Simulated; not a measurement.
**BiH4: from a guess to a relaxed structure**

Where does this trial cell of BiH4 go when cell and atoms are let free?

Method: DFT PBE, scalar-relativistic, plane waves, PAW.

3 further runs of the same task are left out: 2 that didn't finish, 1 set aside as unsound or not needed.

### 1 The starting structure

It takes space group Im-3m (No. 229, cubic). Conventional cell: a = 4.107 Å, b = 4.107 Å, c = 4.107 Å, α = 90.00°, β = 90.00°, γ = 90.00°. Bi (site symmetry m-3m) has 8 H at 1.78 Å in its first shell of neighbours. H (site symmetry -3m) has 2 Bi at 1.78 Å in its first shell of neighbours.

Structure file:

```
CELL_PARAMETERS angstrom
-2.05349 2.05349 2.05349
2.05349 -2.05349 2.05349
2.05349 2.05349 -2.05349
ATOMIC_POSITIONS crystal
Bi 0.00000 0.00000 0.00000
H 0.50000 0.50000 0.50000
H 0.00000 0.00000 0.50000
H 0.00000 0.50000 0.00000
H 0.50000 0.00000 0.00000
```

Recipe of the guess: random cell by space group and Wyckoff sites (Im-3m, No. 229). The dimensions are guesses.

### 2 The guess as it stands, on a coarse mesh

The input, input.yaml:

```yaml
crystal:
  lattice:
    - [-2.0534881, 2.0534881, 2.0534881]
    - [2.0534881, -2.0534881, 2.0534881]
    - [2.0534881, 2.0534881, -2.0534881]
  atoms:
    - { symbol: Bi, position: [0.0, 0.0, 0.0] }
    - { symbol: H, position: [0.5, 0.5, 0.5] }
    - { symbol: H, position: [0.0, 0.0, 0.5] }
    - { symbol: H, position: [0.0, 0.5, 0.0] }
    - { symbol: H, position: [0.5, 0.0, 0.0] }
basis:
  ecutwfc: 420
kpoints:
  mp_grid: { grid: [6, 6, 6] }
hamiltonian:
  xc: pbe
scf:
  occupations: { method: gaussian, width: 0.1 }
  lower_state_search: "off"
output:
  forces: true
  stress: true
  eigenvalues: true
```

Started as:

```
> dft run input.yaml --threads 1 --pin off --max-ram 2560MiB --backend cpu --events-out ev --progress --plain --runs-dir out
```

Standard output, cut to the lines that bear on the results:

```text
Warning: RAYON_NUM_THREADS=1 ignored (pool sized by the plan → 1); use --threads N
[...]
Pseudopotentials: kind: paw
Pseudopotential: Bi, paw, valence charge 15, recommended cutoff 420 eV (normal), Bi.paw
Pseudopotential: H, paw, valence charge 1, recommended cutoff 420 eV (normal), H.paw
Functional definition: PBE
[...]
Crystal: 5 atoms, lattice volume = 34.637 Å³
Basis set: ecut = 420 eV, 675 PW (Γ), exchange–correlation on 48×48×48 points (8 copies of the dense FFT grid, shifted against one another)
Bands: 15, of which v1, the nominal top of the filled ones, is band 10 counted from 1 (9 counted from 0)
Symmetry: 48 space group operations
Space group: Im-3m (ITA 229), of the structure as read, at distance tolerance 3.3e-5 Å
k-points: 16 of 216
[...]
SCF iter   1: F=—  HF=-12452.621016 eV  |F-HF|=—  |Δ(HF+E_count)|=         —  Δρ=2.28e-2  dr2=1.09e-1  ethr=1.77e-3  ⟨swp⟩=5.0  Hψ=1285  notcnv=0
[...]
SCF iter   7: F=-12452.583920 eV  HF=-12452.583920 eV  |F-HF|=4.71e-10  |Δ(HF+E_count)|=   1.43e-7  Δρ=4.75e-6  dr2=1.21e-8  ethr=5.26e-10  ⟨swp⟩=9.3  Hψ=1297  notcnv=0
[...]
SCF converged after 7 iterations
Free energy (F): -12452.583920 eV
[...]
E sigma→0 (E₀):  -12452.576830 eV
Entropy (-TS):   -0.014180 eV (-2.836 meV/atom)
Fermi energy:    13.682823 eV
[...]
--- Forces (eV/Å), atoms counted from 1 ---
  atom   1  Bi    -0.00000000     0.00000000    -0.00000000
  atom   2  H      0.00000000    -0.00000000     0.00000000
  atom   3  H      0.00000000     0.00000000    -0.00000000
  atom   4  H      0.00000000    -0.00000000     0.00000000
  atom   5  H      0.00000000    -0.00000000    -0.00000000
[...]
--- Stress (GPa, compression-positive) ---
       74.441655       0.000000       0.000000
       -0.000000      74.441655       0.000000
        0.000000       0.000000      74.441655
  P = ⅓ Tr σ = 74.4417 GPa (744.417 kbar)
--- Band table (eV; the first three rows and the last of 16) ---
  k-point 0: bands = ["-11.2115", "-11.2115", "-11.2115", "-10.8066", "-10.8066", "-4.4351", "12.1042", "12.1042", "12.1042", "14.5474", "14.5474", "14.5474", "18.2138", "19.9689", "19.9689"]
[...]
```

Run time: 1.9 s. Hardware: 1 thread of Intel Xeon at 2.50GHz (Skylake/Cascade Lake), shared host; peak memory 0.29 GiB.

The probe gives pressure 74.4 GPa, largest force 0.00 eV/Å, gap on this mesh none (metal). A cheap, loose relaxation comes first.

### 3 Coarse relaxation

input.yaml, as its differences from that of step 2:

```diff
@@ -24 +24,6 @@
   eigenvalues: true
+relax:
+  adjacent_minimum: "off"
+  f_tol: 0.04
+  max_steps: 70
+  cell: { stress_tol: 0.4 }
```

Started as:

```
> dft run input.yaml --threads 1 --pin off --max-ram 2560MiB --backend cpu --events-out ev --progress --plain --runs-dir out
```

Standard output:

```text
Warning: RAYON_NUM_THREADS=1 ignored (pool sized by the plan → 1); use --threads N
Engine: dft, x86_64-unknown-linux-gnu
[... 4 set-up lines as earlier in the session ...]
  parameter kappa = 0.804
  parameter beta = 0.06672455060314922
  exchange = pbe_x(kappa = kappa, mu = beta*pi^2/3)
  correlation = pbe_c(beta = beta)
Crystal: 5 atoms, lattice volume = 34.637 Å³
Basis set: ecut = 420 eV, 675 PW (Γ), exchange–correlation on 48×48×48 points (8 copies of the dense FFT grid, shifted against one another)
Bands: 15, of which v1, the nominal top of the filled ones, is band 10 counted from 1 (9 counted from 0)
[... 2 set-up lines as earlier in the session ...]
k-points: 16 of 216
Non-local potential: Bi, projectors of the file, l = 0: 2, l = 1: 2, l = 2: 2, l = 3: 2
Non-local potential: H, projectors of the file, l = 0: 2, l = 1: 1
PAW form: soft (Blöchl's): semilocal exchange-correlation on the pseudo side does not see the compensation charge
PAW one-centre angular grid: Bi, 590 points (default); XC on 64 Gauss nodes
PAW one-centre angular grid: H, 110 points (default); XC on 64 Gauss nodes
Initial density: superposition of atomic densities (neutral atoms: chi_scale 0, normalization atom), corrected by the library's trained network
Initial wavefunctions: pseudopotential atomic-orbital guess
Functional: x = pbe(κ = 0.804, μ = 0.2195149727645171), c = pbe(β = 0.06672455060314922)
SCF iter   1: F=—  HF=-12452.621014 eV  |F-HF|=—  |Δ(HF+E_count)|=         —  Δρ=2.29e-2  dr2=1.09e-1  ethr=1.77e-3  ⟨swp⟩=5.1  Hψ=1294  notcnv=0
preconditioner: auto → Kerker (q_TF=auto, 2.468 Å⁻¹)  [metal: Δε(μ)=0.076 eV  Ē_g=22.753 eV  σ=0.100 eV  W_gap=0.39  n_scr=12 (ndim 8)  ℏωp=27.5 eV  f_vac=0.000  D(μ)=3.02/eV (n_scr^D=42)]
SCF iter   2: F=—  HF=-12452.594526 eV  |F-HF|=—  |Δ(HF+E_count)|=   2.65e-2  Δρ=1.25e-2  dr2=3.49e-2  ethr=5.75e-4  ⟨swp⟩=1.2  Hψ=375  notcnv=0  defer=2
SCF iter   3: F=—  HF=-12452.583673 eV  |F-HF|=—  |Δ(HF+E_count)|=   1.09e-2  Δρ=1.08e-3  dr2=1.62e-4  ethr=1.84e-4  ⟨swp⟩=2.2  Hψ=319  notcnv=0  defer=2
SCF iter   4: F=—  HF=-12452.583919 eV  |F-HF|=—  |Δ(HF+E_count)|=   2.46e-4  Δρ=3.01e-4  dr2=2.52e-5  ethr=8.53e-7  ⟨swp⟩=2.1  Hψ=379  notcnv=0  defer=2
SCF iter   5: F=—  HF=-12452.583914 eV  |F-HF|=—  |Δ(HF+E_count)|=   4.55e-6  Δρ=1.11e-4  dr2=3.05e-6  ethr=1.32e-7  ⟨swp⟩=2.2  Hψ=368  notcnv=0  defer=2
SCF iter   6: F=—  HF=-12452.583920 eV  |F-HF|=—  |Δ(HF+E_count)|=   5.28e-6  Δρ=2.44e-5  dr2=2.33e-7  ethr=1.60e-8  ⟨swp⟩=2.2  Hψ=380  notcnv=0  defer=2
SCF iter   7: F=-12452.583920 eV  HF=-12452.583920 eV  |F-HF|=9.02e-10  |Δ(HF+E_count)|=   1.44e-7  Δρ=4.97e-6  dr2=1.35e-8  ethr=5.26e-10  ⟨swp⟩=9.4  Hψ=1303  notcnv=0
SCF 1 converged in 7 iterations: F = -12452.583920 eV  dr2 = 1.35e-8
relax step   1: F+E_penalty+E_count = -12452.58391975 eV  Δ(F+E_penalty+E_count) = +0.000e0 eV  max|allowed force component| = 7.534e-30 eV/Å  Δτ_max = 0.0000 Å  P = +74.442 GPa  Ω = 34.637 Å³  (7 SCF iters, dr2 threshold 1.00e-7 eV, accepted)
Crystal: 5 atoms, lattice volume = 39.953 Å³
Basis set: ecut = 420 eV, 767 PW (Γ), exchange–correlation on 48×48×48 points (8 copies of the dense FFT grid, shifted against one another)
Initial density: handed on by an earlier stage of this run
Initial wavefunctions: those handed on with the density
iter 1 solved again at ethr=6.95e-4 eV; its pass at ethr=3.10e-3 eV (dr2=1.32e-1 eV) is discarded
SCF iter   1: F=—  HF=-12454.451056 eV  |F-HF|=—  |Δ(HF+E_count)|=         —  Δρ=2.12e-2  dr2=1.33e-1  ethr=6.95e-4  ⟨swp⟩=1.0  Hψ=1804  notcnv=0
preconditioner: auto → LDOS  [metal: Δε(μ)=0.043 eV  Ē_g=22.094 eV  σ=0.100 eV  W_gap=0.24  n_scr=12 (ndim 8)  ℏωp=25.6 eV  f_vac=0.011  D(μ)=4.17/eV (n_scr^D=54)  β→1.0]
SCF iter   2: F=—  HF=-12454.430534 eV  |F-HF|=—  |Δ(HF+E_count)|=   2.05e-2  Δρ=1.13e-2  dr2=4.09e-2  ethr=6.95e-4  ⟨swp⟩=1.9  Hψ=296  notcnv=0
preconditioner: auto → Kerker (q_TF=auto, 2.410 Å⁻¹)  [metal: Δε(μ)=0.043 eV  Ē_g=22.066 eV  σ=0.100 eV  W_gap=0.24  n_scr=12 (ndim 8)  ℏωp=25.6 eV  f_vac=0.000  D(μ)=4.11/eV (n_scr^D=54)  β→0.5]
SCF iter   3: F=—  HF=-12454.426141 eV  |F-HF|=—  |Δ(HF+E_count)|=   4.39e-3  Δρ=2.69e-3  dr2=1.58e-3  ethr=2.15e-4  ⟨swp⟩=2.5  Hψ=387  notcnv=0
SCF iter   4: F=—  HF=-12454.427347 eV  |F-HF|=—  |Δ(HF+E_count)|=   1.21e-3  Δρ=6.78e-4  dr2=1.79e-4  ethr=8.30e-6  ⟨swp⟩=2.1  Hψ=297  notcnv=0
SCF iter   5: F=—  HF=-12454.427439 eV  |F-HF|=—  |Δ(HF+E_count)|=   9.25e-5  Δρ=1.03e-4  dr2=3.08e-6  ethr=9.40e-7  ⟨swp⟩=2.1  Hψ=314  notcnv=0
SCF iter   6: F=-12454.427444 eV  HF=-12454.427444 eV  |F-HF|=1.27e-7  |Δ(HF+E_count)|=   4.84e-6  Δρ=1.87e-5  dr2=8.57e-8  ethr=2.63e-9  ⟨swp⟩=7.7  Hψ=1262  notcnv=0
SCF 2 converged in 6 iterations: F = -12454.427444 eV  dr2 = 8.57e-8
relax step   2: F+E_penalty+E_count = -12454.42744400 eV  Δ(F+E_penalty+E_count) = -1.844e0 eV  max|allowed force component| = 3.834e-30 eV/Å  Δτ_max = 0.0000 Å  P = +40.477 GPa  Ω = 39.953 Å³  energy of the carried Pulay correction = -1.002e-2 eV  (6 SCF iters, dr2 threshold 5.00e-7 eV, accepted)
Crystal: 5 atoms, lattice volume = 45.788 Å³
Basis set: ecut = 420 eV, 935 PW (Γ), exchange–correlation on 48×48×48 points (8 copies of the dense FFT grid, shifted against one another)
iter 1 solved again at ethr=7.67e-4 eV; its pass at ethr=3.10e-3 eV (dr2=1.46e-1 eV) is discarded
SCF iter   1: F=—  HF=-12455.526490 eV  |F-HF|=—  |Δ(HF+E_count)|=         —  Δρ=2.02e-2  dr2=1.47e-1  ethr=7.67e-4  ⟨swp⟩=1.0  Hψ=1759  notcnv=0
preconditioner: auto → LDOS  [metal: Δε(μ)=0.137 eV  Ē_g=21.251 eV  σ=0.100 eV  W_gap=0.49  n_scr=12 (ndim 8)  ℏωp=23.9 eV  f_vac=0.024  D(μ)=3.65/eV (n_scr^D=42)  β→1.0]
SCF iter   2: F=—  HF=-12455.501925 eV  |F-HF|=—  |Δ(HF+E_count)|=   2.46e-2  Δρ=1.06e-2  dr2=4.62e-2  ethr=7.67e-4  ⟨swp⟩=2.0  Hψ=307  notcnv=0
preconditioner: auto → Kerker (q_TF=auto, 2.356 Å⁻¹)  [metal: Δε(μ)=0.133 eV  Ē_g=21.249 eV  σ=0.100 eV  W_gap=0.48  n_scr=12 (ndim 8)  ℏωp=23.9 eV  f_vac=0.006  D(μ)=3.67/eV (n_scr^D=42)  β→0.5]
SCF iter   3: F=—  HF=-12455.494308 eV  |F-HF|=—  |Δ(HF+E_count)|=   7.62e-3  Δρ=2.48e-3  dr2=2.00e-3  ethr=2.43e-4  ⟨swp⟩=2.6  Hψ=396  notcnv=0
SCF iter   4: F=—  HF=-12455.495284 eV  |F-HF|=—  |Δ(HF+E_count)|=   9.75e-4  Δρ=6.15e-4  dr2=2.33e-4  ethr=1.05e-5  ⟨swp⟩=2.2  Hψ=300  notcnv=0
SCF iter   5: F=—  HF=-12455.495314 eV  |F-HF|=—  |Δ(HF+E_count)|=   2.96e-5  Δρ=9.97e-5  dr2=4.16e-6  ethr=1.23e-6  ⟨swp⟩=2.4  Hψ=356  notcnv=0
SCF iter   6: F=-12455.495318 eV  HF=-12455.495318 eV  |F-HF|=2.42e-7  |Δ(HF+E_count)|=   4.16e-6  Δρ=1.79e-5  dr2=9.75e-8  ethr=2.63e-9  ⟨swp⟩=7.4  Hψ=1280  notcnv=0
SCF 3 converged in 6 iterations: F = -12455.495318 eV  dr2 = 9.75e-8
relax step   3: F+E_penalty+E_count = -12455.49531793 eV  Δ(F+E_penalty+E_count) = -1.068e0 eV  max|allowed force component| = 3.570e-30 eV/Å  Δτ_max = 0.0000 Å  P = +20.043 GPa  Ω = 45.788 Å³  energy of the carried Pulay correction = -1.951e-2 eV  (6 SCF iters, dr2 threshold 5.00e-7 eV, accepted)
[... 12 lines left out ...]
relax step   4: F+E_penalty+E_count = -12455.97071969 eV  Δ(F+E_penalty+E_count) = -4.754e-1 eV  max|allowed force component| = 6.248e-30 eV/Å  Δτ_max = 0.0000 Å  P = +5.496 GPa  Ω = 52.164 Å³  energy of the carried Pulay correction = -2.845e-2 eV  (7 SCF iters, dr2 threshold 5.00e-7 eV, accepted)
[... 11 lines left out ...]
relax step   5: F+E_penalty+E_count = -12456.02483228 eV  Δ(F+E_penalty+E_count) = -5.411e-2 eV  max|allowed force component| = 1.206e-29 eV/Å  Δτ_max = 0.0000 Å  P = +1.108 GPa  Ω = 55.056 Å³  energy of the carried Pulay correction = -3.209e-2 eV  (6 SCF iters, dr2 threshold 5.00e-7 eV, accepted)
[... 10 lines left out ...]
relax step   6: F+E_penalty+E_count = -12456.02668531 eV  Δ(F+E_penalty+E_count) = -1.853e-3 eV  max|allowed force component| = 7.915e-30 eV/Å  Δτ_max = 0.0000 Å  P = -0.025 GPa  Ω = 55.922 Å³  energy of the carried Pulay correction = -3.314e-2 eV  (6 SCF iters, dr2 threshold 5.00e-7 eV, accepted)
[... 11 lines left out ...]
relax step   7: F+E_penalty+E_count = -12456.16724984 eV  Δ(F+E_penalty+E_count) = -1.406e-1 eV  max|allowed force component| = 7.872e-31 eV/Å  Δτ_max = 0.0000 Å  P = +2.722 GPa  Ω = 55.922 Å³  stress off target by 2.72e0 GPa  SCF on the basis re-selected at this cell (its energy is not comparable with the rows above)  (6 SCF iters)
[... 12 lines left out ...]
relax step   8: F+E_penalty+E_count = -12456.18911042 eV  Δ(F+E_penalty+E_count) = -2.186e-2 eV  max|allowed force component| = 9.374e-30 eV/Å  Δτ_max = 0.0000 Å  P = +0.827 GPa  Ω = 58.152 Å³  energy of the carried Pulay correction = -2.491e-3 eV  (6 SCF iters, dr2 threshold 5.00e-7 eV, accepted)
[... 10 lines left out ...]
relax step   9: F+E_penalty+E_count = -12456.19047271 eV  Δ(F+E_penalty+E_count) = -1.362e-3 eV  max|allowed force component| = 1.175e-29 eV/Å  Δτ_max = 0.0000 Å  P = -0.046 GPa  Ω = 59.304 Å³  energy of the carried Pulay correction = -3.896e-3 eV  (6 SCF iters, dr2 threshold 5.00e-7 eV, accepted)
iter 1 solved again at ethr=5.97e-7 eV; its pass at ethr=3.10e-3 eV (dr2=1.13e-4 eV) is discarded
SCF iter   1: F=—  HF=-12456.192090 eV  |F-HF|=—  |Δ(HF+E_count)|=         —  Δρ=4.14e-4  dr2=5.09e-6  ethr=5.97e-7  ⟨swp⟩=3.0  Hψ=1878  notcnv=0
preconditioner: auto → LDOS  [metal: Δε(μ)=0.067 eV  Ē_g=10.616 eV  σ=0.100 eV  W_gap=0.33  n_scr=12 (ndim 8)  ℏωp=14.5 eV  f_vac=0.019  D(μ)=4.05/eV (n_scr^D=42)  β→1.0]
SCF iter   2: F=—  HF=-12456.194430 eV  |F-HF|=—  |Δ(HF+E_count)|=   2.34e-3  Δρ=2.19e-5  dr2=1.67e-7  ethr=2.68e-8  ⟨swp⟩=2.8  Hψ=392  notcnv=0
SCF iter   3: F=—  HF=-12456.194458 eV  |F-HF|=—  |Δ(HF+E_count)|=   2.75e-5  Δρ=1.06e-5  dr2=8.48e-8  ethr=8.81e-10  ⟨swp⟩=2.0  Hψ=385  notcnv=0
SCF iter   4: F=—  HF=-12456.194458 eV  |F-HF|=—  |Δ(HF+E_count)|=   3.98e-8  Δρ=5.52e-6  dr2=2.55e-8  ethr=4.46e-10  ⟨swp⟩=2.0  Hψ=383  notcnv=0
SCF iter   5: F=-12456.194458 eV  HF=-12456.194458 eV  |F-HF|=7.55e-10  |Δ(HF+E_count)|=   1.25e-8  Δρ=1.28e-6  dr2=1.26e-9  ethr=1.68e-11  ⟨swp⟩=3.1  Hψ=958  notcnv=0
SCF 10 converged in 5 iterations: F = -12456.194458 eV  dr2 = 1.26e-9
relax step  10: F+E_penalty+E_count = -12456.19445754 eV  Δ(F+E_penalty+E_count) = -3.985e-3 eV  max|allowed force component| = 4.971e-30 eV/Å  Δτ_max = 0.0000 Å  P = -0.057 GPa  Ω = 59.304 Å³  stress off target by 5.73e-2 GPa  SCF on the basis re-selected at this cell (its energy is not comparable with the rows above)  (5 SCF iters)
basis re-selected at this cell: Δ(F+E_penalty+E_count) = -3.985e-3 eV, ΔP = -0.011 GPa vs the last step (what re-selecting the basis moved, of the pressure what is left beyond the Pulay correction that the steps carried, after the strain that the cell walked since its last selection, with what the two solves' SCF thresholds leave and, on support functions, any second-order correction that the steps lacked; it is no measure of the basis error at this ecutwfc). This SCF's stress stands 5.73e-2 GPa from its target on what of the cell is left free (relax.cell.stress_tol is 4.00e-1 GPa) and its largest allowed force component is 4.97e-30 eV/Å (relax.f_tol is 4.00e-2 eV/Å): within both
SCF converged after 5 iterations
Free energy (F): -12456.194458 eV
Harris-Foulkes:  -12456.194458 eV  (|F-HF|=7.55e-10)
Internal energy: -12456.174243 eV  (E = F + TS)
E sigma→0 (E₀):  -12456.184350 eV
Entropy (-TS):   -0.020215 eV (-4.043 meV/atom)
Fermi energy:    4.871254 eV
--- Per-component energies (eV) ---
  E_band       = -177.888724
  E_kinetic    = 352.401288
  E_local      = -1823.058648  (includes V_loc(G=0)·N_el)
  E_nonlocal   = 567.879685
  E_hartree    = 601.354496
  E_xc         = -184.301677
  E_vxc        = -187.014401  (∫ρ·V_xc dr)
  E_paw        = -10666.778488  (= ΣΔE_a)
  E_vpaw       = -290.802016  (= ΣTr[D̂ρ^β])
  E_aug_tail   = -0.004845  (compensation charges beyond the density's cutoff)
  E_ewald      = -1303.666054
  E_smearing   = -0.020215  (= −TS)
  E_closure    = 0.000000  (closes the sum)
  Σ components = -12456.194458   (vs F -12456.194458, Δ=0.00e0)
--- Forces (eV/Å), atoms counted from 1 ---
  atom   1  Bi     0.00000000     0.00000000     0.00000000
  atom   2  H     -0.00000000    -0.00000000    -0.00000000
  atom   3  H     -0.00000000    -0.00000000     0.00000000
  atom   4  H     -0.00000000     0.00000000    -0.00000000
  atom   5  H     -0.00000000    -0.00000000     0.00000000
  max |Σ_I F_I| component: 5.38e-30 eV/Å
--- Stress (GPa, compression-positive) ---
       -0.057268       0.000000      -0.000000
        0.000000      -0.057268      -0.000000
       -0.000000      -0.000000      -0.057268
  P = ⅓ Tr σ = -0.0573 GPa (-0.573 kbar)
--- Band table (eV; the first three rows and the last of 16) ---
  k-point 0: bands = ["-17.7677", "-17.7677", "-17.7677", "-17.7146", "-17.7146", "-7.4525", "4.3700", "4.3700", "4.3700", "5.9190", "5.9387", "5.9387", "5.9387", "13.0554", "13.0554"]
  k-point 1: bands = ["-17.7687", "-17.7621", "-17.7548", "-17.7159", "-17.7152", "-7.2126", "2.2338", "3.0812", "4.2223", "5.1099", "5.9019", "7.7452", "9.3137", "12.1224", "12.7631"]
  k-point 2: bands = ["-17.7706", "-17.7513", "-17.7289", "-17.7181", "-17.7164", "-6.6091", "-0.1719", "1.9065", "3.9575", "5.0926", "5.8133", "10.2625", "11.6810", "12.7111", "12.9690"]
  k-point 15: bands = ["-17.7276", "-17.7276", "-17.7182", "-17.7182", "-17.7182", "-5.0168", "-0.4689", "-0.4689", "-0.4689", "6.0060", "8.1902", "8.1902", "14.4612", "14.4612", "14.4612"]
--- Relaxed structure (8 steps of the walk, 8 accepted, 2 SCFs on fresh bases) ---
  F+E_penalty+E_count = -12456.19445754 eV   max|allowed force component| = 4.971e-30 eV/Å   (the final SCF, on the basis selected at the relaxed cell)
  cell:  # Å, volume = 59.3038 Å³
    - [-2.4566357104709913, 2.4566357104709913, 2.4566357104709913]
    - [2.4566357104709913, -2.4566357104709913, 2.4566357104709913]
    - [2.4566357104709913, 2.4566357104709913, -2.4566357104709913]
  atoms:
    - { symbol: Bi, position: [-1.8757644072905093e-34, 9.75397491790932e-34, 7.00285378721658e-34] }
    - { symbol: H, position: [0.5, 0.5, 0.5] }
    - { symbol: H, position: [0.0, 0.0, 0.5] }
    - { symbol: H, position: [0.0, 0.5, 0.0] }
    - { symbol: H, position: [0.5, 0.0, 0.0] }
```

It took 17 s on 1 thread of Intel Xeon at 2.50GHz (Skylake/Cascade Lake), shared host; peak memory 0.34 GiB.

Relaxation path:

```
step  E - E(step 1) (eV/cell)  largest force component (eV/Å)  pressure (GPa)  volume (Å³)
   1                   0.0000                          0.0000           74.44        34.64
   2                  -1.8435                          0.0000           40.48        39.95
   3                  -2.9114                          0.0000           20.04        45.79
   4                  -3.3868                          0.0000            5.50        52.16
   5                  -3.4409                          0.0000            1.11        55.06
   6                  -3.4428                          0.0000           -0.02        55.92
   7                  -3.5833                          0.0000            2.72        55.92
   8                  -3.6052                          0.0000            0.83        58.15
   9                  -3.6066                          0.0000           -0.05        59.30
  10                  -3.6105                          0.0000           -0.06        59.30
```

Step 1 is the start. Steps 7, 10 each repeat the geometry before them on a plane-wave basis chosen anew, so the energy can jump there without any move.

Lengths and angles in the start's conventional setting:

|  | before | after | change |
| --- | --- | --- | --- |
| a (Å) | 4.107 | 4.913 | +19.6 % |
| b (Å) | 4.107 | 4.913 | +19.6 % |
| c (Å) | 4.107 | 4.913 | +19.6 % |
| volume (Å³/atom) | 6.93 | 11.86 | +71.2 % |
| shortest distance (Å) | 1.778 | 2.128 | +19.6 % |
| space group (0.01 Å) | Im-3m | Im-3m | same |

The run keeps the 48 symmetry operations of the start, so it could not have lowered the symmetry.

[end of part 1 of 2]
